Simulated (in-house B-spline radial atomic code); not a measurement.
# Ds²⁺: binding energies from hole states

Aim: binding energies of the shells of Ds²⁺, from runs with electrons taken out, set against the orbital energies of the parent.

The numbers are computed with in-house B-spline radial atomic code version 1 (Dirac-Hartree-Fock, average of configuration, Fermi nucleus, basis-set limit), except any that are marked as measured or tabulated.

**1. The system**

| Property | Result |
| --- | --- |
| element | darmstadtium (Z = 110) |
| charge | +2 |
| electrons | 108 |
| configuration | [Rn] 5f14 6d6 7s2 |
| Hamiltonian | Dirac-Coulomb |
| nucleus | Fermi, rms radius 6.052 fm |

Outer shells as boxes (Hund's rule):

[Rn] 5f14 6d6 7s2
```
[Rn] core
5f [↑↓][↑↓][↑↓][↑↓][↑↓][↑↓][↑↓]
6d [↑↓][↑ ][↑ ][↑ ][↑ ]
7s [↑↓]
```

The boxes draw the filling by Hund's rule, which heavy ions in jj coupling don't follow; these runs average over all states of the configuration.

The configuration is taken from the isoelectronic series, and need not be the lowest at this charge.

The run's settings:

```ini
Z = 110
electrons = 108.0
configuration = [Rn] 5f14 6d6 7s2
hamiltonian = dirac
method = hf
spin_polarised = False
nucleus = fermi
rms_radius = 6.0522139476378785
mass_number = 282
atomic_mass = 282.166174
speed_of_light = 137.035999084
```

This reference run was done before. Its total energy is -45035.266227 hartree, and its levels are (the highest eight at most):

| orbital | occupation | energy (eV) | <r> (bohr) |
| --- | --- | --- | --- |
| 6s1/2 | 2 | -160.33 | 0.9846 |
| 6p1/2 | 2 | -120.08 | 1.056 |
| 5f5/2 | 6 | -97.123 | 0.7410 |
| 5f7/2 | 8 | -91.529 | 0.7588 |
| 6p3/2 | 4 | -80.266 | 1.286 |
| 6d3/2 | 2.4 | -34.392 | 1.656 |
| 6d5/2 | 3.6 | -31.690 | 1.758 |
| 7s1/2 | 2 | -29.425 | 2.368 |

**2. The 3d3/2 hole**

In configurations, a minus sign after the shell means j = l − 1/2 and a plus sign j = l + 1/2; the count of electrons follows.

Changes to the settings of step 1:

```diff
@@ -1,4 +1,4 @@
 Z = 110
-electrons = 108.0
-configuration = [Rn] 5f14 6d6 7s2
+electrons = 107.0
+configuration = 1s2 2s2 2p6 3s2 3p6 3d-3 3d+6 4s2 4p6 4d10 4f14 5s2 5p6 5d10 5f14 6s2 6p6 6d6 7s2
 hamiltonian = dirac
```

Main fields of the result record, rounded:

```text
{
  "status": "converged",
  "iterations": 10,
  "energy [hartree]": {"total": -44802.6618733, "kinetic": 62678.1325259, "nuclear": -122663.340427, "coulomb": 15820.2223414, "exact_exchange": -637.676313852},
  "breit [hartree]": {"gaunt": 81.80658, "retardation": -8.318853, "frequency_dependence": -2.357581},
  "qed [hartree]": {"self_energy": 78.69799, "uehling": -27.09734, "wichmann_kroll": 1.694811},
  "recoil [hartree]": 0.04370149,
  "total_with_corrections [hartree]": -44678.1925586,
  "orbitals [hartree, bohr; first row names the columns]": [
    ["name", "occ", "eps", "<r>"],
    ["1s1/2", 2.0, -6741.3769, 0.010168],
    ["2s1/2", 2.0, -1371.6656, 0.041692],
    ["2p1/2", 2.0, -1332.7924, 0.032569],
    ["2p3/2", 4.0, -973.02721, 0.045553],
    ["3s1/2", 2.0, -372.77444, 0.10996],
    ["3p1/2", 2.0, -354.14165, 0.10191],
    ["3p3/2", 4.0, -266.84844, 0.12481],
    ["3d3/2", 3.0, -239.12599, 0.10704],
    ["3d5/2", 6.0, -223.89347, 0.11281],
    ["4s1/2", 2.0, -108.98943, 0.23549],
    ["4p1/2", 2.0, -100.10644, 0.23118],
    ["4p3/2", 4.0, -74.865493, 0.27221],
    ["4d3/2", 4.0, -61.067599, 0.26323],
    ["4d5/2", 6.0, -56.950456, 0.27462],
    ["4f5/2", 6.0, -38.815191, 0.25363],
    ["4f7/2", 8.0, -37.691469, 0.2584],
    ["5s1/2", 2.0, -29.639997, 0.46948],
    ["5p1/2", 2.0, -25.635782, 0.47814],
    ["5p3/2", 4.0, -18.535892, 0.55836],
    ["5d3/2", 4.0, -12.60949, 0.59252],
    ["5d5/2", 6.0, -11.574796, 0.61693],
    ["5f5/2", 6.0, -4.4532971, 0.71781],
    ["5f7/2", 8.0, -4.2502214, 0.733],
    ["6s1/2", 2.0, -6.6122461, 0.96855],
    ["6p1/2", 2.0, -5.1013194, 1.0345],
    ["6p3/2", 4.0, -3.56431, 1.2512],
    ["6d3/2", 2.4, -1.7936013, 1.5584],
    ["6d5/2", 3.6, -1.6779604, 1.6445],
    ["7s1/2", 2.0, -1.4948759, 2.222]
  ],
  "sum_r [bohr^k]": {"-1": 1115.862, "1": 54.07014, "2": 58.05898},
  "energy_minus_base [hartree]": 232.604354,
  "energy_minus_base_with_corrections [hartree]": 231.9766
}
```

Wall time 1.7 s (1 thread, shared host).

energy_minus_base is the energy less that of the reference run.

Radial density 4πr²n(r) and radial functions P(r) = rR(r):

| r (bohr) | 4πr²n | 3d5/2 | 6d5/2 |
| --- | --- | --- | --- |
| 0.00140 | 90.90 | 0.0003 | 0.0000 |
| 0.00221 | 132.6 | 0.0012 | 0.0001 |
| 0.00347 | 173.5 | 0.0043 | 0.0005 |
| 0.00547 | 195.9 | 0.0148 | 0.0016 |
| 0.00860 | 184.5 | 0.0492 | 0.0054 |
| 0.0135 | 164.6 | 0.1529 | 0.0166 |
| 0.0213 | 191.8 | 0.4376 | 0.0470 |
| 0.0336 | 220.2 | 1.0811 | 0.1122 |
| 0.0528 | 180.0 | 2.1275 | 0.2009 |
| 0.0832 | 213.4 | 3.0152 | 0.2032 |
| 0.131 | 168.4 | 2.6004 | -0.0460 |
| 0.206 | 175.8 | 1.0853 | -0.3051 |
| 0.325 | 97.19 | 0.1568 | 0.0530 |
| 0.511 | 73.14 | 0.0049 | 0.4545 |
| 0.804 | 39.82 | -0.0001 | -0.1742 |
| 1.27 | 15.58 | 0.0000 | -0.8736 |
| 1.99 | 4.945 | 0.0000 | -0.6896 |
| 3.14 | 0.6450 | 0.0000 | -0.2103 |
| 4.94 | 0.01046 | 0.0000 | -0.0194 |
| 7.78 | 4.804e-06 | 0.0000 | -0.0003 |

Clear maxima of the radial density (full grid of the record): 0.0055, 0.034, 0.083, 0.21 bohr.

**3. The 3d5/2 hole**

The run's settings:

```ini
Z = 110
electrons = 107.0
configuration = 1s2 2s2 2p6 3s2 3p6 3d-4 3d+5 4s2 4p6 4d10 4f14 5s2 5p6 5d10 5f14 6s2 6p6 6d6 7s2
hamiltonian = dirac
method = hf
spin_polarised = False
nucleus = fermi
rms_radius = 6.0522139476378785
mass_number = 282
atomic_mass = 282.166174
speed_of_light = 137.035999084
```

From the record:

```text
{
  "status": "converged",
  "iterations": 10,
  "energy [hartree]": {"total": -44817.7645835, "kinetic": 62724.6404577, "nuclear": -122733.299392, "coulomb": 15829.0562815, "exact_exchange": -638.161930808},
  "breit [hartree]": {"gaunt": 82.02426, "retardation": -8.32311, "frequency_dependence": -2.346671},
  "qed [hartree]": {"self_energy": 78.6631, "uehling": -27.09562, "wichmann_kroll": 1.694712},
  "recoil [hartree]": 0.04365335,
  "total_with_corrections [hartree]": -44693.1042544,
  "orbitals [hartree, bohr; first row names the columns]": [
    ["name", "occ", "eps", "<r>"],
    ["1s1/2", 2.0, -6740.727, 0.010168],
    ["2s1/2", 2.0, -1371.1515, 0.041696],
    ["2p1/2", 2.0, -1332.4716, 0.032582],
    ["2p3/2", 4.0, -972.33901, 0.045552],
    ["3s1/2", 2.0, -372.61009, 0.10999],
    ["3p1/2", 2.0, -354.55604, 0.10192],
    ["3p3/2", 4.0, -266.48866, 0.12488],
    ["3d3/2", 4.0, -239.06056, 0.10656],
    ["3d5/2", 5.0, -223.66084, 0.1134],
    ["4s1/2", 2.0, -108.96291, 0.23554],
    ["4p1/2", 2.0, -100.12525, 0.23118],
    ["4p3/2", 4.0, -74.828267, 0.27229],
    ["4d3/2", 4.0, -61.141654, 0.26352],
    ["4d5/2", 6.0, -56.870675, 0.27439],
    ["4f5/2", 6.0, -38.931298, 0.25324],
    ["4f7/2", 8.0, -37.602937, 0.2588],
    ["5s1/2", 2.0, -29.635682, 0.46954],
    ["5p1/2", 2.0, -25.641842, 0.47813],
    ["5p3/2", 4.0, -18.528171, 0.55851],
    ["5d3/2", 4.0, -12.626814, 0.59224],
    ["5d5/2", 6.0, -11.55907, 0.61733],
    ["5f5/2", 6.0, -4.4738548, 0.71652],
    ["5f7/2", 8.0, -4.2375191, 0.73405],
    ["6s1/2", 2.0, -6.6119386, 0.96863],
    ["6p1/2", 2.0, -5.1025244, 1.0344],
    ["6p3/2", 4.0, -3.5633497, 1.2515],
    ["6d3/2", 2.4, -1.7956748, 1.5572],
    ["6d5/2", 3.6, -1.6763646, 1.6457],
    ["7s1/2", 2.0, -1.4949248, 2.222]
  ],
  "sum_r [bohr^k]": {"-1": 1116.497, "1": 54.07209, "2": 58.07229},
  "energy_minus_base [hartree]": 217.501644,
  "energy_minus_base_with_corrections [hartree]": 217.064904
}
```

Run time: 1.6 s. Hardware: 1 thread, shared host.

**4. The 4s hole**

The run's settings:

```ini
Z = 110
electrons = 107.0
configuration = 1s2 2s2 2p6 3s2 3p6 3d10 4s1 4p6 4d10 4f14 5s2 5p6 5d10 5f14 6s2 6p6 6d6 7s2
hamiltonian = dirac
method = hf
spin_polarised = False
nucleus = fermi
rms_radius = 6.0522139476378785
mass_number = 282
atomic_mass = 282.166174
speed_of_light = 137.035999084
```

From the record:

```text
{
  "status": "converged",
  "iterations": 10,
  "energy [hartree]": {"total": -44929.6139122, "kinetic": 62722.0828298, "nuclear": -122922.804697, "coulomb": 15912.8650721, "exact_exchange": -641.757116674},
  "breit [hartree]": {"gaunt": 82.27343, "retardation": -8.369249, "frequency_dependence": -2.360212},
  "qed [hartree]": {"self_energy": 78.29807, "uehling": -26.95095, "wichmann_kroll": 1.686464},
  "recoil [hartree]": 0.04315455,
  "total_with_corrections [hartree]": -44804.9932127,
  "orbitals [hartree, bohr; first row names the columns]": [
    ["name", "occ", "eps", "<r>"],
    ["1s1/2", 2.0, -6737.8259, 0.010168],
    ["2s1/2", 2.0, -1367.7927, 0.041707],
    ["2p1/2", 2.0, -1329.1547, 0.032582],
    ["2p3/2", 4.0, -969.20237, 0.045573],
    ["3s1/2", 2.0, -370.50036, 0.11028],
    ["3p1/2", 2.0, -352.25193, 0.10214],
    ["3p3/2", 4.0, -264.92291, 0.12516],
    ["3d3/2", 4.0, -236.74422, 0.10694],
    ["3d5/2", 6.0, -221.54875, 0.11328],
    ["4s1/2", 1.0, -108.59316, 0.23696],
    ["4p1/2", 2.0, -99.284147, 0.23206],
    ["4p3/2", 4.0, -74.252248, 0.27347],
    ["4d3/2", 4.0, -60.658135, 0.26487],
    ["4d5/2", 6.0, -56.493238, 0.27609],
    ["4f5/2", 6.0, -38.527219, 0.25519],
    ["4f7/2", 8.0, -37.318873, 0.26038],
    ["5s1/2", 2.0, -29.526867, 0.47025],
    ["5p1/2", 2.0, -25.572996, 0.47926],
    ["5p3/2", 4.0, -18.478711, 0.55973],
    ["5d3/2", 4.0, -12.581716, 0.59398],
    ["5d5/2", 6.0, -11.530819, 0.61885],
    ["5f5/2", 6.0, -4.4560318, 0.71925],
    ["5f7/2", 8.0, -4.2368633, 0.73565],
    ["6s1/2", 2.0, -6.5992275, 0.97022],
    ["6p1/2", 2.0, -5.0978438, 1.0358],
    ["6p3/2", 4.0, -3.5589625, 1.2532],
    ["6d3/2", 2.4, -1.79292, 1.5601],
    ["6d5/2", 3.6, -1.6752608, 1.6477],
    ["7s1/2", 2.0, -1.4931116, 2.2248]
  ],
  "sum_r [bohr^k]": {"-1": 1118.216, "1": 54.087, "2": 58.2438},
  "energy_minus_base [hartree]": 105.652315,
  "energy_minus_base_with_corrections [hartree]": 105.175946
}
```

It took 1.7 s on 1 thread, shared host.

(Part 1 of 2 ends here.)
